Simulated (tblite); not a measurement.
# C4H15GeNSi: the cost of one run

Computed with tblite 0.8.0 and PySCF 2.14.0, with density-fitted response routines of our own, on a single molecule in the gas phase. Atoms are numbered from 0 throughout.

### Step 1. The starting structure

22 atoms, charge 0, multiplicity 1; geometry from: force field or distance geometry start.

Bonds of the start (Å): C0–C1 1.51, C1–Si2 1.85, Si2–Ge3 2.34, Ge3–N4 1.88, N4–C5 1.47, N4–C6 1.45, C0–H7 1.09, C0–H8 1.10, C0–H9 1.11, C1–H10 1.11, C1–H11 1.12, Si2–H12 1.49, Si2–H13 1.46, Ge3–H14 1.56, Ge3–H15 1.52, C5–H16 1.12, C5–H17 1.11, C5–H18 1.09, C6–H19 1.11, C6–H20 1.10, C6–H21 1.10.

### Step 2. Relaxing the molecule with GFN2-xTB

What the job is given:

```
{"job": {"kind": "relax", "xc": "GFN2-xTB", "basis": "xTB"}, "charge": 0, "multiplicity": 1}
C      3.925700     0.448000    -0.097600
C      2.533900     0.749600     0.407800
Si     1.348200    -0.658800     0.212300
Ge    -0.627400     0.284800    -0.613000
N     -2.088200    -0.367900     0.383100
C     -3.045300     0.742000     0.401400
C     -2.664500    -1.547500    -0.238600
H      4.386700    -0.438200     0.347400
H      3.871500     0.426500    -1.199800
H      4.551800     1.327800     0.179600
H      2.140500     1.629300    -0.141400
H      2.506200     1.027100     1.491200
H      0.971600    -1.263300     1.519400
H      1.840900    -1.735900    -0.642200
H     -0.547300     1.814200    -0.309900
H     -0.800000     0.077600    -2.106300
H     -3.376000     0.970600     1.446300
H     -2.611800     1.642900    -0.090500
H     -3.918700     0.453100    -0.181600
H     -2.085100    -1.868900    -1.134100
H     -2.620400    -2.346200     0.520800
H     -3.702700    -1.347400    -0.540400
```

Launch:

```sh
> OMP_NUM_THREADS=1 python probes_run.py task.json out
```

One launch serves the whole session: the jobs run in the order shown.

**Question.** How long does this first job take on 1 thread of Arm Neoverse N1, shared host, and how much memory does it need?

About 3.7 s, with a peak of 0.18 GiB.
